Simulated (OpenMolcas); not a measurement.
# A workflow on [CuCl6]4− ([CuCl6]4-), part 2 of 3

OpenMolcas 26.06. Earlier steps stand in the parts before.

## Step 4: A calculation of the kind “magnetism” at CASSCF(13,7)/ANO-R1 (sfX2C, RICD fitting, multiplet size 2, 7 states averaged) (run 3)

Contents of step3.input:

```
* Cl6Cu CASSCF
>>> EXPORT MOLCAS_PRINT=2

&GATEWAY
  Coord
  7
  angstrom
  Cu       0.009920       0.001780       0.002590
  Cl      -0.022630      -0.017000       2.458740
  Cl       0.015520       0.014660      -2.464300
  Cl       2.454610      -0.001260       0.020250
  Cl      -2.449900      -0.001780      -0.020700
  Cl      -0.013100       2.242570       0.006990
  Cl       0.005580      -2.238970      -0.003570
  Basis
  ANO-R1
  Group
  NoSym
  RICD
  AMFI
  AngMom
  0.0 0.0 0.0

&SEWARD

&RASSCF
  FileOrb
  $CurrDir/step2.RasOrb
  Spin
  2
  Nactel
  13 0 0
  Inactive
  61
  Ras2
  7
  CIRoot
  7 7 1
  OrbListing
  Few
  OrbAppear
  Compact
>>> COPY $Project.JobIph JOB001

&RASSI
  NrOfJobIphs
  1 all
  SpinOrbit
  MEES
  EPRG
  1.0
  Properties
  3
  'ANGMOM' 1
  'ANGMOM' 2
  'ANGMOM' 3

&SINGLE_ANISO
  MLTP
  1
  2
  TINT
  0 300 7
```

On the command line:

```
$ export MOLCAS_MEM=1860
$ pymolcas step3.input > step3.log
```

Output:

```text
--- Start Module: gateway ---

                                              &GATEWAY

                       available to each process: 1.9 GB of memory, 1 thread

++    Symmetry information:
      ---------------------

                    Character Table for C1

                             E
                    a        1  x, y, xy, Rz, z, xz, Ry, yz, Rx, I
--

++    Basis set information:
      ----------------------

      Basis set label: CU.ANO-R...5S3P2D1F.

      Electronic valence basis set:
      ------------------
      Associated Effective Charge  29.000000 au
      Associated Actual Charge     29.000000 au
      Nuclear Model: Finite nucleus - Gaussian distribution
        Gaussian exponent, Xi/bohr**(-2):  2.76660E+08

      Shell  nPrim  nBasis  Cartesian Spherical Contaminant
         s      21       5        X
         p      13       3        X
         d       9       2                 X
         f       5       1                 X

      Basis set label: CL.ANO-R...4S3P1D.

      Electronic valence basis set:
      ------------------
      Associated Effective Charge  17.000000 au
      Associated Actual Charge     17.000000 au
      Nuclear Model: Finite nucleus - Gaussian distribution
        Gaussian exponent, Xi/bohr**(-2):  3.84638E+08

      Shell  nPrim  nBasis  Cartesian Spherical Contaminant
         s      17       4        X
         p      11       3        X
         d       7       1                 X
--

++    Molecular structure info:
      -------------------------

                    ************************************************
                    **** Cartesian Coordinates / bohr, angstrom ****
                    ************************************************

     Center  Label                x              y              z                     x              y              z
        1      CU1              0.018746       0.003364       0.004894              0.009920       0.001780       0.002590
        2      CL2             -0.042765      -0.032125       4.646345             -0.022630      -0.017000       2.458740
        3      CL3              0.029329       0.027703      -4.656852              0.015520       0.014660      -2.464300
        4      CL4              4.638541      -0.002381       0.038267              2.454610      -0.001260       0.020250
        5      CL5             -4.629640      -0.003364      -0.039117             -2.449900      -0.001780      -0.020700
        6      CL6             -0.024755       4.237843       0.013209             -0.013100       2.242570       0.006990
        7      CL7              0.010545      -4.231040      -0.006746              0.005580      -2.238970      -0.003570

                    ***************************************
                    *    InterNuclear Distances / bohr    *
                    ***************************************

               1 CU1           2 CL2           3 CL3           4 CL4           5 CL5           6 CL6
    1 CU1      0.000000
    2 CL2      4.641994        0.000000
    3 CL3      4.661822        9.303669        0.000000
    4 CL4      4.619919        6.568857        6.579505        0.000000
    5 CL5      4.648599        6.556967        6.559758        9.268504        0.000000
    6 CL6      4.234711        6.300707        6.287899        6.302893        6.260634        0.000000
    7 CL7      4.234428        6.267774        6.305611        6.269125        6.277389        8.468980

               7 CL7
    7 CL7      0.000000

                    *******************************************
                    *    InterNuclear Distances / angstrom    *
                    *******************************************

               1 CU1           2 CL2           3 CL3           4 CL4           5 CL5           6 CL6
    1 CU1      0.000000
    2 CL2      2.456437        0.000000
    3 CL3      2.466930        4.923290        0.000000
    4 CL4      2.444756        3.476090        3.481724        0.000000
    5 CL5      2.459933        3.469797        3.471275        4.904681        0.000000
    6 CL6      2.240913        3.334190        3.327413        3.335347        3.312985        0.000000
    7 CL7      2.240763        3.316763        3.336786        3.317478        3.321851        4.481591

               7 CL7
    7 CL7      0.000000
--

            Nuclear Potential Energy           1297.90846203 au

--- Stop Module: gateway /rc=_RC_ALL_IS_WELL_ ---
--- Module gateway spent 3 seconds ---

--- Start Module: seward ---

                                              &SEWARD

                       available to each process: 1.9 GB of memory, 1 thread

               SEWARD will generate:
                  Multipole Moment integrals up to order  2
                  Kinetic Energy integrals
                  Nuclear Attraction integrals (finite nuclei - Gaussian type)
                  One-Electron Hamiltonian integrals
                  Velocity integrals
                  Relativistic X2C integrals
                  Orbital angular momentum around (  0.0000   0.0000   0.0000 )
                  Velocity quadrupole around (  0.0019   0.0003   0.0005 )
                  Atomic mean-field integrals
                  RI decomposed two-electron repulsion integrals stored Cholesky style
                   - acCD auxiliary basis
                   - CD Threshold:   1.00E-04

                   Integrals are discarded if absolute value <: 1.00E-14
                   Integral cutoff threshold is set to       <: 1.00E-16

            Nuclear Potential Energy           1297.90846203 au

[... 98 lines left out ...]
                                         RASSCF iterations: Energy and convergence statistics
[... 20 lines left out ...]
      printout of CI-coefficients larger than  0.05 for root  1
[... 6 lines left out ...]
      printout of CI-coefficients larger than  0.05 for root  2
[... 6 lines left out ...]
      printout of CI-coefficients larger than  0.05 for root  3
[... 5 lines left out ...]
      printout of CI-coefficients larger than  0.05 for root  4
[... 5 lines left out ...]
      printout of CI-coefficients larger than  0.05 for root  5
[... 6 lines left out ...]
      printout of CI-coefficients larger than  0.05 for root  6
[... 5 lines left out ...]
      printout of CI-coefficients larger than  0.05 for root  7
[... 5 lines left out ...]
      Natural orbitals and occupation numbers for root  1
[... 8 lines left out ...]
      Natural orbitals and occupation numbers for root  4
[... 8 lines left out ...]
      Natural orbitals and occupation numbers for root  7
[... 10 lines left out ...]
      RASSCF energy for state  7                  -4418.05948734
[... 13 lines left out ...]
::    RASSCF root number  2 Total energy:  -4418.34816013
[... 2 lines left out ...]
::    RASSCF root number  5 Total energy:  -4418.33024377
[... 108 lines left out ...]
      Von Neumann Entropy (Root   1) =  0.50000
[... 185 lines left out ...]
      Dipole Moment (debye):
[... 279 lines left out ...]
      Von Neumann Entropy (Root   4) =  0.50000
[... 186 lines left out ...]
      Dipole Moment (debye):
[... 280 lines left out ...]
      Von Neumann Entropy (Root   7) =  0.50000
[... 157 lines left out ...]
      Natural orbitals for root   2 are written to the RASORB.2 file
[... 2 lines left out ...]
      Natural orbitals for root   5 are written to the RASORB.5 file
[... 2 lines left out ...]
      Spin density orbitals for root   1 are written to the SPDORB.1 file
[... 2 lines left out ...]
      Spin density orbitals for root   4 are written to the SPDORB.4 file
[... 2 lines left out ...]
      Spin density orbitals for root   7 are written to the SPDORB.7 file
[... 89 lines left out ...]
::    RASSI State    3     Total energy:   -4418.33282234891158
[... 2 lines left out ...]
::    RASSI State    6     Total energy:   -4418.05998700333475
[... 21 lines left out ...]
 Electric-dipole - magnetic-quadrupole not included
[... 22 lines left out ...]
::    SO-RASSI State    3     Total energy:   -4418.34910683746421
[... 2 lines left out ...]
::    SO-RASSI State    6     Total energy:   -4418.33568991264201
[... 2 lines left out ...]
::    SO-RASSI State    9     Total energy:   -4418.32817919236186
[... 2 lines left out ...]
::    SO-RASSI State   12     Total energy:   -4418.06045672448181
[... 15 lines left out ...]
 Weights of the five most important spin-orbit-free states for each spin-orbit state.
[... 39 lines left out ...]
  STATE          5                6                7
[... 35 lines left out ...]
  STATE          1                2                3                4
[... 32 lines left out ...]
  STATE          5                6                7
[... 35 lines left out ...]
  STATE          1                2                3                4
[... 26 lines left out ...]
 Electric-dipole - magnetic-quadrupole not included
[... 47 lines left out ...]
   STATE    3   S =  0.5   E =         0.02937460
[... 29 lines left out ...]
   STATE    6   S =  0.5   E =         0.30220994
[... 47 lines left out ...]
   SO-STATE    2   E =        -0.00056664
[... 16 lines left out ...]
   SO-STATE    5   E =         0.02650703
[... 9 lines left out ...]
   SO-STATE    8   E =         0.03177047
[... 16 lines left out ...]
   SO-STATE   11   E =         0.30174022
[... 9 lines left out ...]
   SO-STATE   14   E =         0.30317980
[... 15 lines left out ...]
     restart_check: NO ERROR WAS LOCATED WHILE READING INPUT
[... 20 lines left out ...]
@@@@@@@@@@@@@@@@@@@@@@@@@@@@@@@@@@@@@@@@@@@@@@@@@@@@@@@@@@@@@@@@@@@@@@@@@@@@@@@@@@@@@@@@@@@@@@@
[... 35 lines left out ...]
 ###    WARNING: write_2d_real_array:: all array elements are                ###
[... 8 lines left out ...]
 ###    WARNING: write_2d_real_array:: all array elements are                ###
[... 8 lines left out ...]
 ###    WARNING: write_2d_real_array:: all array elements are                ###
[... 32 lines left out ...]
   W(n,m) = -0.5 * ( (-1)**m * Y(n,+m) - Y(n,-m) ) * I;   (I = imaginary unit)
[... 40 lines left out ...]
ANGULAR MOMENTS ALONG THE MAIN MAGNETIC AXES
--------------|--- H || Xm --|--- H || Ym --|--- H || Zm --|
--------------|--------------|--------------|--------------|
 <1| mu_X |1> | -1.277785300 | -0.000000000 | -0.000000000 |
 <1| mu_Y |1> | -0.000000000 | -1.264197980 | -0.000000000 |
 <1| mu_Z |1> | -0.000000000 | -0.000000000 | -0.983601297 |
--------------|--------------|--------------|--------------|
  <1| L_X |1> |  0.293727588 |  0.000000190 | -0.000058383 |
  <1| L_Y |1> |  0.000000704 |  0.281012234 | -0.000052671 |
  <1| L_Z |1> |  0.000058345 |  0.000052072 |  0.017503555 |
--------------|--------------|--------------|--------------|
  <1| S_X |1> |  0.491458935 | -0.000000095 |  0.000029158 |
  <1| S_Y |1> | -0.000000352 |  0.491023456 |  0.000026305 |
  <1| S_Z |1> | -0.000029139 | -0.000026006 |  0.482489351 |
-----------------------------------------------------------|

%%%%%%%%%%%%%%%%%%%%%%%%%%%%%%%%%%%%%%%%%%%%%%%%%%%%%%%%%%%%%%%%%%%%%%%%%%%%%%%%%%%%%%%%%%%%%%%
                                   CALCULATION OF THE MAGNETIC SUSCEPTIBILITY
%%%%%%%%%%%%%%%%%%%%%%%%%%%%%%%%%%%%%%%%%%%%%%%%%%%%%%%%%%%%%%%%%%%%%%%%%%%%%%%%%%%%%%%%%%%%%%%

     Temperature dependence of the magnetic susceptibility calculated in
       7 points, equally distributed in temperature range 0.0 --- 300.0 K.
     The algorithm employed for XT=f(T) in this section is based on the zero magnetic field limit.

     |     T      | Statistical |    CHI*T    |    CHI*T    |     CHI     |    1/CHI    |
     |            |  Sum (Z)    |    (zJ=0)   |             |             |             |
     |            |             |             |             |             |             |
-----|----------------------------------------------------------------------------------|
Units|   kelvin   |    ---      |  cm3*K/mol  |  cm3*K/mol  |   cm3/mol   |   mol/cm3   |
-----|----------------------------------------------------------------------------------|
     |   0.000100 | 2.00000E+00 |  0.52500768 |  0.52500768 | 5.25008E+03 | 1.90473E-04 |
     |  50.000000 | 2.00000E+00 |  0.53156614 |  0.53156614 | 1.06313E-02 | 9.40617E+01 |
     | 100.000000 | 2.00000E+00 |  0.53812461 |  0.53812461 | 5.38125E-03 | 1.85831E+02 |
     | 150.000000 | 2.00000E+00 |  0.54468309 |  0.54468309 | 3.63122E-03 | 2.75389E+02 |
     | 200.000000 | 2.00000E+00 |  0.55124156 |  0.55124156 | 2.75621E-03 | 3.62817E+02 |
     | 250.000000 | 2.00000E+00 |  0.55780004 |  0.55780004 | 2.23120E-03 | 4.48189E+02 |
     | 300.000000 | 2.00000E+00 |  0.56435858 |  0.56435858 | 1.88120E-03 | 5.31577E+02 |
-----|----------------------------------------------------------------------------------|

--------------------------------------------------------------------------------------------------------------|
                               VAN VLECK SUSCEPTIBILITY TENSOR FOR zJ = 0,  in cm3*K/mol                      |
--------------------------------------------------------------------------------------------------------------|
     T(K)   |   |          Susceptibility Tensor      |    Main Values  |               Main Axes             |
------------|---|------- x --------- y --------- z ---|-----------------|------ x --------- y --------- z ----|
            | x |    0.599561    0.000785   -0.000191 |  X:    0.362945 |  0.00331440 -0.99998976 -0.00308075 |
   0.000100 | y |    0.000785    0.362950   -0.000769 |  Y:    0.599560 |  0.99988359  0.00326813  0.01490419 |
            | z |   -0.000191   -0.000769    0.612512 |  Z:    0.612518 |  0.01489397  0.00312979 -0.99988418 |
------------|---|------- x --------- y --------- z ---|-----------------|------ x --------- y --------- z ----|
            | x |    0.609165    0.000813   -0.000197 |  X:    0.363014 |  0.00330181 -0.99998977 -0.00309158 |
  50.000000 | y |    0.000813    0.363019   -0.000803 |  Y:    0.609165 |  0.99988277  0.00325520  0.01496141 |
            | z |   -0.000197   -0.000803    0.622514 |  Z:    0.622519 |  0.01495120  0.00314062 -0.99988329 |
------------|---|------- x --------- y --------- z ---|-----------------|------ x --------- y --------- z ----|
            | x |    0.618770    0.000842   -0.000204 |  X:    0.363083 |  0.00329016 -0.99998978 -0.00310162 |
 100.000000 | y |    0.000842    0.363089   -0.000836 |  Y:    0.618769 |  0.99988200  0.00324323  0.01501533 |
            | z |   -0.000204   -0.000836    0.632516 |  Z:    0.632521 |  0.01500512  0.00315066 -0.99988245 |
------------|---|------- x --------- y --------- z ---|-----------------|------ x --------- y --------- z ----|
            | x |    0.628374    0.000870   -0.000210 |  X:    0.363153 |  0.00327934 -0.99998978 -0.00311095 |
 150.000000 | y |    0.000870    0.363158   -0.000870 |  Y:    0.628374 |  0.99988127  0.00323212  0.01506621 |
            | z |   -0.000210   -0.000870    0.642517 |  Z:    0.642523 |  0.01505600  0.00315998 -0.99988166 |
------------|---|------- x --------- y --------- z ---|-----------------|------ x --------- y --------- z ----|
            | x |    0.637978    0.000899   -0.000217 |  X:    0.363222 |  0.00326928 -0.99998979 -0.00311963 |
 200.000000 | y |    0.000899    0.363227   -0.000903 |  Y:    0.637978 |  0.99988058  0.00322177  0.01511431 |
            | z |   -0.000217   -0.000903    0.652519 |  Z:    0.652525 |  0.01510411  0.00316867 -0.99988091 |
------------|---|------- x --------- y --------- z ---|-----------------|------ x --------- y --------- z ----|
            | x |    0.647583    0.000927   -0.000223 |  X:    0.363291 |  0.00325989 -0.99998980 -0.00312774 |
 250.000000 | y |    0.000927    0.363297   -0.000937 |  Y:    0.647582 |  0.99987992  0.00321212  0.01515985 |
            | z |   -0.000223   -0.000937    0.662520 |  Z:    0.662527 |  0.01514965  0.00317678 -0.99988019 |
------------|---|------- x --------- y --------- z ---|-----------------|------ x --------- y --------- z ----|
            | x |    0.657187    0.000956   -0.000230 |  X:    0.363360 |  0.00325112 -0.99998980 -0.00313532 |
 300.000000 | y |    0.000956    0.363366   -0.000970 |  Y:    0.657187 |  0.99987930  0.00320309  0.01520303 |
            | z |   -0.000230   -0.000970    0.672522 |  Z:    0.672529 |  0.01519283  0.00318437 -0.99987951 |
--------------------------------------------------------------------------------------------------------------|

     ON USER REQUEST, THE MAGNETIZATION VECTOR AND THE MEAN MAGNETIZATION WAS NOT CALCULATED
--- Stop Module: single_aniso /rc=_RC_ALL_IS_WELL_ ---

.##################.
.# Happy landing! #.
.##################.

    Timing: Wall=44.43 User=41.80 System=2.44
```

Run time: 45 s. Hardware: 1 thread of AMD EPYC 7R43 (Zen 3), shared host; peak memory 0.13 GiB.

The roots found:

| excited state | energy (eV) | strength | label |
| --- | --- | --- | --- |
| 1 | 0.382 | 0.0000 | doublet |
| 2 | 0.799 | 0.0000 | doublet |
| 3 | 0.801 | 0.0000 | doublet |
| 4 | 0.869 | 0.0000 | doublet |
| 5 | 8.224 | 0.0000 | doublet |
| 6 | 8.237 | 0.0000 | doublet |

Runs 4 to 8 aren't shown in full; the table further down has their settings and results.

(Continued in part 3 of 3.)
